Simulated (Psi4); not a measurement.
# revPBE/def2-SVP run of CBrCl3 (bromotrichloromethane)

Aim: the energy change on altering one bond length of CBrCl3 (bromotrichloromethane) at revPBE/def2-SVP, from 2 runs. 

The results are computed with Psi4 1.11.

12 further runs of the same task are left out: 11 that didn't finish, 1 set aside as unsound or not needed. Runs told in other sessions of the task aren't counted.

## (1) The molecule

CBrCl3: 5 atoms, total charge 0, spin state singlet. SMILES: `ClC(Cl)(Cl)Br`. Geometry: relaxed at PBE0-D4/def2-TZVP.

Bond lengths: Cl1–C2 1.759 Å, C2–Cl3 1.759 Å, C2–Cl4 1.759 Å, C2–Br5 1.945 Å. Angles: Cl1–C2–Cl3 109.7°, Cl1–C2–Cl4 109.7°, Cl1–C2–Br5 109.3°, Cl3–C2–Cl4 109.7°, Cl3–C2–Br5 109.3°, Cl4–C2–Br5 109.3°.

## (2) Energy and gradient at revPBE/def2-SVP

File cbrcl3.json:

```json
{
 "schema_name": "qcschema_input",
 "schema_version": 1,
 "molecule": {
  "schema_name": "qcschema_molecule",
  "schema_version": 2,
  "symbols": ["Cl", "C", "Cl", "Cl", "Br"],
  "geometry": [0.35341658, -0.93497979, 3.19777565, -0.04643057, -0.05958306, 0.01606267, -3.20353932, 0.83773449, -0.51016936, 0.73376176, -2.61917931, -1.95607441, 2.16279155, 2.77604547, -0.74759455],
  "molecular_charge": 0,
  "molecular_multiplicity": 1,
  "fix_symmetry": "c1",
  "fix_com": true,
  "fix_orientation": true
 },
 "driver": "gradient",
 "model": {
  "method": "revpbe",
  "basis": "def2-SVP"
 },
 "keywords": {
  "reference": "rks",
  "puream": true,
  "e_convergence": 1e-09,
  "d_convergence": 1e-08,
  "scf_type": "pk",
  "dft_radial_points": 99,
  "dft_spherical_points": 590,
  "scf_properties": ["LOWDIN_CHARGES", "WIBERG_LOWDIN_INDICES", "DIPOLE"]
 }
}
```

Launch:

```sh
$ psi4 --qcschema cbrcl3.json -n 1 --memory 2200MB
```

stdout:

```text
[...]
  Running in c1 symmetry.
[...]
  Nuclear repulsion =  621.286900244032950
[...]
  Multiplicity = 1
[...]
  Nalpha       = 46
  Nbeta        = 46
[...]
    Number of basis functions: 100
[...]
   @RKS iter   1: -3991.23161220199199   -8.77769e-01   1.43740e-02 ADIIS/DIIS
[...]
   @RKS iter  11: -3991.56956194551731   -3.63798e-12   2.04975e-09 DIIS
[...]
    Orbital Energies [Eh]
    ---------------------
    Doubly Occupied:
       1A   -480.984332     2A   -100.683514     3A   -100.683513
       4A   -100.683452     5A    -61.801211     6A    -55.723768
       7A    -55.718918     8A    -55.718918     9A    -10.117108
      10A     -9.208627    11A     -9.208626    12A     -9.208579
      13A     -8.428232    14A     -7.035245    15A     -7.035243
      16A     -7.035220    17A     -7.021791    18A     -7.021790
      19A     -7.021781    20A     -7.021756    21A     -7.021737
      22A     -7.021735    23A     -6.308854    24A     -6.292513
      25A     -6.292513    26A     -2.507819    27A     -2.503715
      28A     -2.503715    29A     -2.491619    30A     -2.491619
      31A     -0.893528    32A     -0.779584    33A     -0.779582
      34A     -0.734646    35A     -0.563124    36A     -0.455493
[...]
  @RKS Final Energy: -3991.56956194551731
   => Energetics <=
    Nuclear Repulsion Energy =            621.2869002440329496
    One-Electron Energy =               -6777.4947263150606886
    Two-Electron Energy =                2345.6452716299281747
    DFT Exchange-Correlation Energy =    -181.0070075044177713
    Empirical Dispersion Energy =           0.0000000000000000
    VV10 Nonlocal Energy =                  0.0000000000000000
    Total Energy =                      -3991.5695619455173073
[...]
 Multipole Moments:
 ------------------------------------------------------------------------------------
     Multipole            Electronic (a.u.)      Nuclear  (a.u.)        Total (a.u.)
 ------------------------------------------------------------------------------------
 L = 1.  Multiply by 2.5417464519 to convert [e a0] to [Debye]
 Dipole X            :        -39.4455181           39.4409842           -0.0045339
 Dipole Y            :        -50.6306718           50.6248747           -0.0057971
 Dipole Z            :         13.6349644          -13.6333913            0.0015731
 Magnitude           :                                                    0.0075258
[...]
  -Total Gradient:
     Atom            X                  Y                   Z
    ------   -----------------  -----------------  -----------------
       1       -0.002341961490     0.004522840121    -0.017184151413
       2       -0.000495303836    -0.000634307178     0.000170374626
       3        0.016941339469    -0.005082939813     0.002908080922
       4       -0.004399066024     0.013651265340     0.010747515089
       5       -0.009707155463    -0.012457633589     0.003354129248
[...]
```

The result, in JSON:

```text
{
 "driver": "gradient",
 "model": {
  "method": "revpbe",
  "basis": "def2-SVP"
 },
 "success": true,
 "return_result": [-0.0023419614898012343, 0.004522840120615802, -0.017184151412821508, -0.000495303835537593, -0.0006343071776837225, 0.00017037462644815468, 0.016941339468716954, -0.0050829398134669065, 0.002908080921907058, -0.004399066023650512, 0.01365126533993144, 0.010747515089041773, -0.009707155463033482, -0.012457633588807443, 0.0033541292481657735],
 "properties": {
  "calcinfo_nbasis": 100,
  "calcinfo_nmo": 100,
  "calcinfo_nalpha": 46,
  "calcinfo_nbeta": 46,
  "calcinfo_natom": 5,
  "nuclear_repulsion_energy": 621.286900244033,
  "return_energy": -3991.5695619455173,
  "return_gradient": [-0.0023419614898012343, 0.004522840120615802, -0.017184151412821508, -0.000495303835537593, -0.0006343071776837225, 0.00017037462644815468, 0.016941339468716954, -0.0050829398134669065, 0.002908080921907058, -0.004399066023650512, 0.01365126533993144, 0.010747515089041773, -0.009707155463033482, -0.012457633588807443, 0.0033541292481657735],
  "scf_one_electron_energy": -6777.494726315061,
  "scf_two_electron_energy": 2345.645271629928,
  "scf_xc_energy": -181.00700750441777,
  "scf_dipole_moment": [-0.004533940952924809, -0.00579709286483876, 0.0015731190942496198],
  "scf_total_energy": -3991.5695619455173,
  "scf_total_gradient": [-0.0023419614898012343, 0.004522840120615802, -0.017184151412821508, -0.000495303835537593, -0.0006343071776837225, 0.00017037462644815468, 0.016941339468716954, -0.0050829398134669065, 0.002908080921907058, -0.004399066023650512, 0.01365126533993144, 0.010747515089041773, -0.009707155463033482, -0.012457633588807443, 0.0033541292481657735],
  "scf_iterations": 11
 }
}
```

Run time: 28 s. Hardware: 1 thread of Intel Xeon Platinum 8259CL at 2.50GHz (Skylake/Cascade Lake), shared host; peak memory 0.95 GiB.

## (3) The distorted shape: the energy at revPBE/def2-SVP

File run.py:

```python
import numpy as np
from ase.calculators.psi4 import Psi4
from ase import Atoms

atoms = Atoms(['Cl', 'C', 'Cl', 'Cl', 'Br'], positions=[
    [0.688194, -0.637214, 1.775727],
    [0.476604, -0.173974, 0.092037],
    [-1.695240, 0.443310, -0.269970],
    [0.889464, -1.528454, -0.951573],
    [1.645674, 1.326576, -0.312073],
])
calc = Psi4(atoms=atoms, method='revpbe', basis='def2-SVP', memory='2200MB', num_threads=1, charge=0, multiplicity=1, label='psi4-calc')
calc.psi4.set_options({'puream': True, 'e_convergence': 1e-09, 'd_convergence': 1e-08, 'scf_type': 'pk', 'dft_radial_points': 99, 'dft_spherical_points': 590})
atoms.calc = calc

print(f'energy: {atoms.get_potential_energy():.6f} eV')
```

Launch:

```sh
$ python run.py
```

psi4-calc.dat:

```text
[...]
  Running in c1 symmetry.
[...]
  Nuclear repulsion =  586.862808725791638
[...]
  Multiplicity = 1
[...]
  Nalpha       = 46
  Nbeta        = 46
[...]
    Number of basis functions: 100
[...]
   @RKS iter   1: -3991.19969399598085   -1.16512e+00   1.43281e-02 ADIIS/DIIS
[...]
   @RKS iter  13: -3991.53947728715684   -4.54747e-12   3.68096e-09 DIIS
[...]
    Orbital Energies [Eh]
    ---------------------
    Doubly Occupied:
       1A   -481.003073     2A   -100.704933     3A   -100.704890
       4A   -100.643564     5A    -61.819672     6A    -55.742308
       7A    -55.737536     8A    -55.737252     9A    -10.131341
      10A     -9.229098    11A     -9.229066    12A     -9.163083
      13A     -8.446501    14A     -7.055678    15A     -7.055662
      16A     -7.042860    17A     -7.042854    18A     -7.041939
      19A     -7.041925    20A     -6.990742    21A     -6.976703
      22A     -6.976698    23A     -6.327181    24A     -6.311173
      25A     -6.310312    26A     -2.526074    27A     -2.522236
      28A     -2.521644    29A     -2.509799    30A     -2.509787
      31A     -0.878670    32A     -0.792652    33A     -0.749918
      34A     -0.703385    35A     -0.571792    36A     -0.456279
[...]
  @RKS Final Energy: -3991.53947728715684
   => Energetics <=
    Nuclear Repulsion Energy =            586.8628087257916377
    One-Electron Energy =               -6708.3896114614435646
    Two-Electron Energy =                2310.8599328790842264
    DFT Exchange-Correlation Energy =    -180.8726074305886300
    Empirical Dispersion Energy =           0.0000000000000000
    VV10 Nonlocal Energy =                  0.0000000000000000
    Total Energy =                      -3991.5394772871568421
[...]
 Multipole Moments:
 ------------------------------------------------------------------------------------
     Multipole            Electronic (a.u.)      Nuclear  (a.u.)        Total (a.u.)
 ------------------------------------------------------------------------------------
 L = 1.  Multiply by 2.5417464519 to convert [e a0] to [Debye]
 Dipole X            :          7.0962759           -6.2580608            0.8382152
 Dipole Y            :          6.9847592           -7.1841237           -0.1993646
 Dipole Z            :         -1.7589018            1.8859223            0.1270205
 Magnitude           :                                                    0.8709105
[...]
```

On the terminal:

```text
energy: -108615.321548 eV
```

Wall time 15 s (1 thread of Intel Xeon Platinum 8259CL at 2.50GHz (Skylake/Cascade Lake), shared host); peak memory 0.97 GiB.

## (4) What came out

At revPBE/def2-SVP:

```
                                                          quantity           value
                                         first shape: total energy  -3991.56956 Eh
                                        first shape: dipole moment          0.02 D
                                          first shape: HOMO energy        -7.01 eV
                                          first shape: LUMO energy        -2.39 eV
                                        first shape: HOMO–LUMO gap         4.62 eV
                             first shape: largest force on an atom      0.922 eV/Å
                                     distorted shape: total energy  -3991.53948 Eh
                                    distorted shape: dipole moment          2.21 D
                                      distorted shape: HOMO energy        -6.82 eV
                                      distorted shape: LUMO energy        -4.44 eV
                                    distorted shape: HOMO–LUMO gap         2.39 eV
energy change with the C2–Cl3 bond stretched from 1.759 to 2.287 Å        0.819 eV
```

With the C2–Cl3 bond stretched from 1.759 to 2.287 Å the energy rises by 0.82 eV (79.0 kJ/mol). The first shape isn't relaxed at this level, so the change isn't measured from a minimum. The largest force (first shape) is 0.92 eV/Å: the shape isn't a stationary point for this species at this level.
